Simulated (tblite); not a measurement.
# B3O3F3 ((FBO)3 ring) at 3 levels

We compute a comparison of 3 runs (GFN1-xTB, GFN2-xTB) of B3O3F3 ((FBO)3 ring). 

The results are computed with tblite 0.8.0.

### Step 1. The structure to begin with

The species is B3O3F3 (9 atoms), meant as a singlet with charge 0. The coordinates come from a GFN2-xTB relaxation.

Bond lengths: B1–F2 1.312 Å, B1–O3 1.359 Å, O3–B4 1.359 Å, B4–F5 1.312 Å, B4–O6 1.359 Å, O6–B7 1.359 Å, B7–F8 1.312 Å, B1–O9 1.359 Å, B7–O9 1.359 Å. Some angles: F2–B1–O3 119.6°, F2–B1–O9 119.6°, O3–B1–O9 120.8°, B1–O3–B4 119.2°, O3–B4–F5 119.6°, O3–B4–O6 120.8°, F5–B4–O6 119.6°, B4–O6–B7 119.2°, O6–B7–F8 119.6°, O6–B7–O9 120.8°.

### Step 2. Energy and gradient at GFN1-xTB (run 1)

The input, geom.xyz:

```xyz
9

B     -0.283160     0.303460     1.288140
F     -0.558190     0.599800     2.535990
O      0.726780     0.952740     0.651930
B      1.003750     0.641870    -0.641320
F      1.975100     1.265790    -1.264110
O      0.286480    -0.307330    -1.297710
B     -0.719770    -0.946690    -0.646090
F     -1.419190    -1.862100    -1.273650
O     -1.011810    -0.647540     0.646830
```

The input, xtb_job.py:

```python
import json
import numpy as np
from tblite.interface import Calculator
from tblite.interface import symbols_to_numbers

symbols = list(map(str, np.loadtxt("geom.xyz", skiprows=2, usecols=0, dtype=str, ndmin=1)))
numbers = np.array(symbols_to_numbers(symbols))
positions = np.loadtxt("geom.xyz", skiprows=2, usecols=(1, 2, 3), ndmin=2) / 0.52917721

xtb = Calculator("GFN1-xTB", numbers, positions, charge=0, uhf=0)
sp = xtb.singlepoint()

print(f"Energy: {sp.get('energy') * 27.211386:.8f} eV")
eps = np.atleast_2d(sp.get("orbital-energies")) * 27.211386
occ = np.atleast_2d(sp.get("orbital-occupations"))
filled = occ.sum(axis=0) if eps.shape[0] == 1 else occ[0]
homo = np.nonzero(filled > 0.5)[0].max()
print("  MO   occupation   energy/eV")
for i in range(max(0, homo - 4), min(eps.shape[1], homo + 5)):
    print(f"{i + 1:4d} {filled[i]:10.4f} {eps[0, i]:12.4f}")
mu = sp.get("dipole") * 2.541746
print(f"Dipole moment: {np.linalg.norm(mu):.4f} D, components " + " ".join(f"{c:.4f}" for c in mu))
q = sp.get("charges")
g = sp.get("gradient")
print("atom     charge      dE/dx        dE/dy        dE/dz   (Eh/bohr)")
for i, s in enumerate(symbols):
    print(f"{s:<2}{i + 1:<3} {q[i]:9.4f} {g[i, 0]:12.7f} {g[i, 1]:12.7f} {g[i, 2]:12.7f}")
print(f"gradient norm {np.linalg.norm(g):.6f} Eh/bohr")
out = {k: np.asarray(sp.get(k)).tolist() for k in ("energy", "gradient", "charges", "dipole", "orbital-energies", "orbital-occupations")}
out.update(symbols=symbols, positions=(positions * 0.529177210903).tolist())
json.dump(out, open("results.json", "w"))
```

On the command line:

```bash
$ python xtb_job.py
```

Output:

```text
------------------------------------------------------------
  cycle        total energy    energy error   density error
------------------------------------------------------------
      1     -33.50084103202  -3.3678876E+01   8.7908814E-01
      2     -34.13252351246  -6.3168248E-01   4.1352620E-01
      3     -34.14593381616  -1.3410304E-02   1.9903341E-01
      4     -34.10739650304   3.8537313E-02   1.6125781E-01
      5     -34.15921960990  -5.1823107E-02   3.6233572E-03
      6     -34.15919186997   2.7739929E-05   5.4132025E-03
      7     -34.15923919932  -4.7329352E-05   2.2305823E-03
      8     -34.15924886956  -9.6702358E-06   1.3350778E-04
      9     -34.15924890432  -3.4763730E-08   1.2250854E-06
------------------------------------------------------------

 total:                                   0.004 sec
Energy: -929.52050741 eV
  MO   occupation   energy/eV
  20     2.0000     -15.2778
  21     2.0000     -15.2524
  22     2.0000     -14.9266
  23     2.0000     -14.8412
  24     2.0000     -14.8403
  25     0.0000      -6.2804
  26     0.0000      -6.2797
  27     0.0000      -3.6258
  28     0.0000       0.0803
Dipole moment: 0.0091 D, components 0.0043 -0.0065 0.0047
atom     charge      dE/dx        dE/dy        dE/dz   (Eh/bohr)
B 1      0.7672    0.0005482   -0.0005668   -0.0022678
F 2     -0.2801    0.0021353   -0.0021434   -0.0094456
O 3     -0.4870   -0.0061380   -0.0080850   -0.0055462
B 4      0.7672   -0.0018730   -0.0011352    0.0012492
F 5     -0.2802   -0.0073667   -0.0047115    0.0046994
O 6     -0.4870   -0.0024797    0.0025891    0.0110384
B 7      0.7672    0.0014634    0.0016949    0.0012180
F 8     -0.2802    0.0052069    0.0068905    0.0046324
O 9     -0.4871    0.0085036    0.0054673   -0.0055777
gradient norm 0.026710 Eh/bohr
```

It took 0.12 s on 1 thread of Arm Neoverse V2, shared host.

### Step 3. The charge distribution at GFN2-xTB (run 2)

The input, molecule.sdf:

```

     RDKit          3D

  9  9  0  0  0  0  0  0  0  0999 V2000
   -0.2832    0.3035    1.2881 B   0  0  0  0  0  0  0  0  0  0  0  0
   -0.5582    0.5998    2.5360 F   0  0  0  0  0  0  0  0  0  0  0  0
    0.7268    0.9527    0.6519 O   0  0  0  0  0  0  0  0  0  0  0  0
    1.0038    0.6419   -0.6413 B   0  0  0  0  0  0  0  0  0  0  0  0
    1.9751    1.2658   -1.2641 F   0  0  0  0  0  0  0  0  0  0  0  0
    0.2865   -0.3073   -1.2977 O   0  0  0  0  0  0  0  0  0  0  0  0
   -0.7198   -0.9467   -0.6461 B   0  0  0  0  0  0  0  0  0  0  0  0
   -1.4192   -1.8621   -1.2736 F   0  0  0  0  0  0  0  0  0  0  0  0
   -1.0118   -0.6475    0.6468 O   0  0  0  0  0  0  0  0  0  0  0  0
  2  1  1  0
  3  1  1  0
  4  3  1  0
  5  4  1  0
  6  4  1  0
  7  6  1  0
  8  7  1  0
  9  7  1  0
  9  1  1  0
M  END
$$$$
```

The input, run.py:

```python
import json
import numpy as np
from tblite.interface import Calculator
from rdkit import Chem

mol = Chem.MolFromMolFile("molecule.sdf", removeHs=False, sanitize=False)
symbols = [a.GetSymbol() for a in mol.GetAtoms()]
numbers = np.array([a.GetAtomicNum() for a in mol.GetAtoms()])
positions = mol.GetConformer().GetPositions() / 0.52917721

calc = Calculator("GFN2-xTB", numbers, positions, charge=0, uhf=0)
calc.add("bond-orders")
calc.add("molecular-multipoles")
res = calc.singlepoint()

thr = 0.2
print(f"Total energy: {res.get('energy'):.8f} Eh")
eps = np.atleast_2d(res.get("orbital-energies")) * 27.211386
occ = np.atleast_2d(res.get("orbital-occupations"))
filled = occ.sum(axis=0) if eps.shape[0] == 1 else occ[0]
homo = np.nonzero(filled > 0.5)[0].max()
print(f"HOMO {eps[0, homo]:.4f} eV")
if homo + 1 < eps.shape[1]:
    print(f"LUMO {eps[0, homo + 1]:.4f} eV, gap {eps[0, homo + 1] - eps[0, homo]:.4f} eV")
mu = res.get("dipole") * 2.541746
print(f"|mu|: {np.linalg.norm(mu):.4f} D, components " + " ".join(f"{c:.4f}" for c in mu))
q = res.get("charges")
print("atom     charge    atomic energy/Eh")
for i, (s, e) in enumerate(zip(symbols, res.get("energies"))):
    print(f"{s:<2}{i + 1:<3} {q[i]:9.4f} {e:14.6f}")
bo = res.get("bond-orders")
bo = bo[..., 0] if bo.ndim == 3 else bo
print("Wiberg-Mayer bond orders above {}:".format(thr))
for i in range(len(symbols)):
    for k in range(i):
        if bo[i, k] > thr:
            print(f"  {symbols[k]}{k + 1}-{symbols[i]}{i + 1}  {bo[i, k]:.3f}")
print("traceless quadrupole (xx xy yy xz yz zz, e bohr^2):", np.round(res.get("quadrupole"), 4))
out = {k: np.asarray(res.get(k)).tolist() for k in ("energy", "gradient", "charges", "dipole", "orbital-energies", "orbital-occupations", "bond-orders", "energies", "quadrupole")}
out.update(symbols=symbols, positions=(positions * 0.529177210903).tolist())
json.dump(out, open("results.json", "w"))
```

On the command line:

```bash
$ python run.py
```

Output:

```text
------------------------------------------------------------
  cycle        total energy    energy error   density error
------------------------------------------------------------
      1     -29.78135708851  -2.9911415E+01   3.9349967E-01
      2     -30.49341973610  -7.1206265E-01   2.2064333E-01
      3     -30.51079273484  -1.7372999E-02   1.0738355E-01
      4     -30.51459275141  -3.8000166E-03   2.7128208E-02
      5     -30.51459144744   1.3039694E-06   2.7466211E-02
      6     -30.52134130020  -6.7498528E-03   6.0663794E-03
      7     -30.52145770998  -1.1640978E-04   1.5343547E-03
      8     -30.52147925506  -2.1545076E-05   3.8262557E-04
      9     -30.52148031927  -1.0642086E-06   4.0229309E-05
     10     -30.52148033338  -1.4117749E-08   1.1095697E-05
------------------------------------------------------------

 total:                                   0.004 sec
Total energy: -30.52148033 Eh
HOMO -14.1710 eV
LUMO -6.8554 eV, gap 7.3156 eV
|mu|: 0.0091 D, components 0.0041 -0.0067 0.0047
atom     charge    atomic energy/Eh
B 1      0.5982      -1.348047
F 2     -0.2303      -4.741706
O 3     -0.3678      -4.084012
B 4      0.5982      -1.348093
F 5     -0.2304      -4.741712
O 6     -0.3679      -4.084040
B 7      0.5982      -1.348066
F 8     -0.2304      -4.741741
O 9     -0.3679      -4.084063
Wiberg-Mayer bond orders above 0.2:
  B1-F2  1.075
  B1-O3  1.099
  O3-B4  1.100
  B4-F5  1.075
  B4-O6  1.099
  O6-B7  1.100
  B7-F8  1.075
  B1-O9  1.100
  B7-O9  1.099
traceless quadrupole (xx xy yy xz yz zz, e bohr^2): [  1.5388 -15.8996   2.9618   6.9603  -7.5855  -4.5006]
```

Run time: 0.18 s. Hardware: 1 thread of Arm Neoverse V2, shared host.

Atomic charges (e):

| atom | Mulliken |
| --- | --- |
| B1 | +0.598 |
| F2 | -0.230 |
| O3 | -0.368 |
| B4 | +0.598 |
| F5 | -0.230 |
| O6 | -0.368 |
| B7 | +0.598 |
| F8 | -0.230 |
| O9 | -0.368 |

### Step 4. The charge distribution at GFN2-xTB (GBSA toluene) (run 3)

The input, run.py:

```python
import json
import numpy as np
from tblite.interface import Calculator

symbols = ["B", "F", "O", "B", "F", "O", "B", "F", "O"]
numbers = np.array([5, 9, 8, 5, 9, 8, 5, 9, 8])
positions = np.array([  # bohr
    [-0.535095, 0.573456, 2.434232],
    [-1.054826, 1.133458, 4.792327],
    [1.373415, 1.800418, 1.231969],
    [1.896813, 1.212959, -1.211919],
    [3.732398, 2.391996, -2.388822],
    [0.541369, -0.580770, -2.452316],
    [-1.360168, -1.788985, -1.220933],
    [-2.681880, -3.518859, -2.406850],
    [-1.912044, -1.223673, 1.222332],
])

def run(charge, uhf):
    xtb = Calculator("GFN2-xTB", numbers, positions, charge=charge, uhf=uhf)
    xtb.add("spin-polarization", 1.0)
    xtb.add("gbsa-solvation", "toluene")
    return xtb.singlepoint()

states = [[0, 0], [0, 2], [0, 4], [0, 6]]  # charge, unpaired electrons
runs = [run(q, n) for q, n in states]
e = np.array([x.get('energy') for x in runs])
for (q, n), x in zip(states, e):
    print(f"charge {q:+d}, {n} unpaired: E = {x:.8f} Eh, relative {(x - e[0]) * 27.211386:.4f} eV")
out = {k: np.asarray(runs[0].get(k)).tolist() for k in ("energy", "gradient", "charges", "dipole", "orbital-energies", "orbital-occupations")}
out.update(symbols=symbols, positions=(positions * 0.529177210903).tolist(), state_energies=e.tolist(), state_charges=[x.get("charges").tolist() for x in runs])
json.dump(out, open("results.json", "w"))
```

On the command line:

```bash
$ python run.py
```

Output:

```text
------------------------------------------------------------
  cycle        total energy    energy error   density error
------------------------------------------------------------
      1     -29.78596393921  -2.9912027E+01   2.7824638E-01
      2     -30.49856180439  -7.1259787E-01   1.5587778E-01
      3     -30.51528692770  -1.6725123E-02   7.5949494E-02
[... 6 lines of this table left out ...]
     10     -30.52578273822  -1.2273616E-07   5.2590515E-06
------------------------------------------------------------

 total:                                   0.005 sec
------------------------------------------------------------
  cycle        total energy    energy error   density error
------------------------------------------------------------
      1     -29.76231503296  -2.9888378E+01   2.7682155E-01
      2     -30.20105500772  -4.3873997E-01   1.6326249E-01
      3     -30.22896858270  -2.7913575E-02   8.9558084E-02
[... 15 lines of this table left out ...]
     19     -30.25529028577  -4.2321183E-08   2.8225326E-06
------------------------------------------------------------

 total:                                   0.009 sec
------------------------------------------------------------
  cycle        total energy    energy error   density error
------------------------------------------------------------
      1     -29.65348546228  -2.9779549E+01   3.3429380E-01
      2     -29.82161183126  -1.6812637E-01   2.1229618E-01
      3     -29.88123195579  -5.9620125E-02   1.4805071E-01
[... 11 lines of this table left out ...]
     15     -29.96908032795  -1.4847888E-08   1.8813577E-05
------------------------------------------------------------

 total:                                   0.007 sec
------------------------------------------------------------
  cycle        total energy    energy error   density error
------------------------------------------------------------
      1     -29.38131357671  -2.9507377E+01   4.1028181E-01
      2     -29.52845672332  -1.4714315E-01   2.3697251E-01
      3     -29.49176277692   3.6693946E-02   9.4674235E-02
[... 11 lines of this table left out ...]
     15     -29.56602047665  -4.5639901E-09   7.5951245E-06
------------------------------------------------------------

 total:                                   0.007 sec
charge +0, 0 unpaired: E = -30.52578274 Eh, relative 0.0000 eV
charge +0, 2 unpaired: E = -30.25529029 Eh, relative 7.3605 eV
charge +0, 4 unpaired: E = -29.96908033 Eh, relative 15.1486 eV
charge +0, 6 unpaired: E = -29.56602048 Eh, relative 26.1165 eV
```

Wall time 0.14 s (1 thread of Arm Neoverse V2, shared host).

Atomic charges (e):

| atom | Mulliken |
| --- | --- |
| B1 | +0.598 |
| F2 | -0.235 |
| O3 | -0.363 |
| B4 | +0.598 |
| F5 | -0.235 |
| O6 | -0.363 |
| B7 | +0.598 |
| F8 | -0.235 |
| O9 | -0.363 |

### Step 5. The series

| run | level | task | spin polarization | energy (Eh) | dipole moment (D) | HOMO energy (eV) | LUMO energy (eV) | wall time |
| --- | --- | --- | --- | --- | --- | --- | --- | --- |
| 1 | GFN1-xTB | gradient | – | -34.159249 | 0.01 | -14.84 | -6.28 | 0.12 s |
| 2 | GFN2-xTB | properties | – | -30.521480 | 0.01 | -14.17 | -6.86 | 0.18 s |
| 3 | GFN2-xTB (GBSA toluene) | properties | 1 | -30.525783 | 0.01 | -14.23 | -6.92 | 0.14 s |

### Step 6. Results

```
                       quantity         value
            run 3: total energy  -30.52578 Eh
           run 3: dipole moment        0.01 D
             run 3: HOMO energy     -14.23 eV
             run 3: LUMO energy      -6.92 eV
           run 3: HOMO–LUMO gap       7.31 eV
run 3: largest force on an atom    0.068 eV/Å
```

What this shows: The HOMO–LUMO gap runs from 7.31 eV (GFN2-xTB) to 8.56 eV (GFN1-xTB). The two ends differ in method and solvent. All runs together took 0.44 s, the longest 0.18 s.
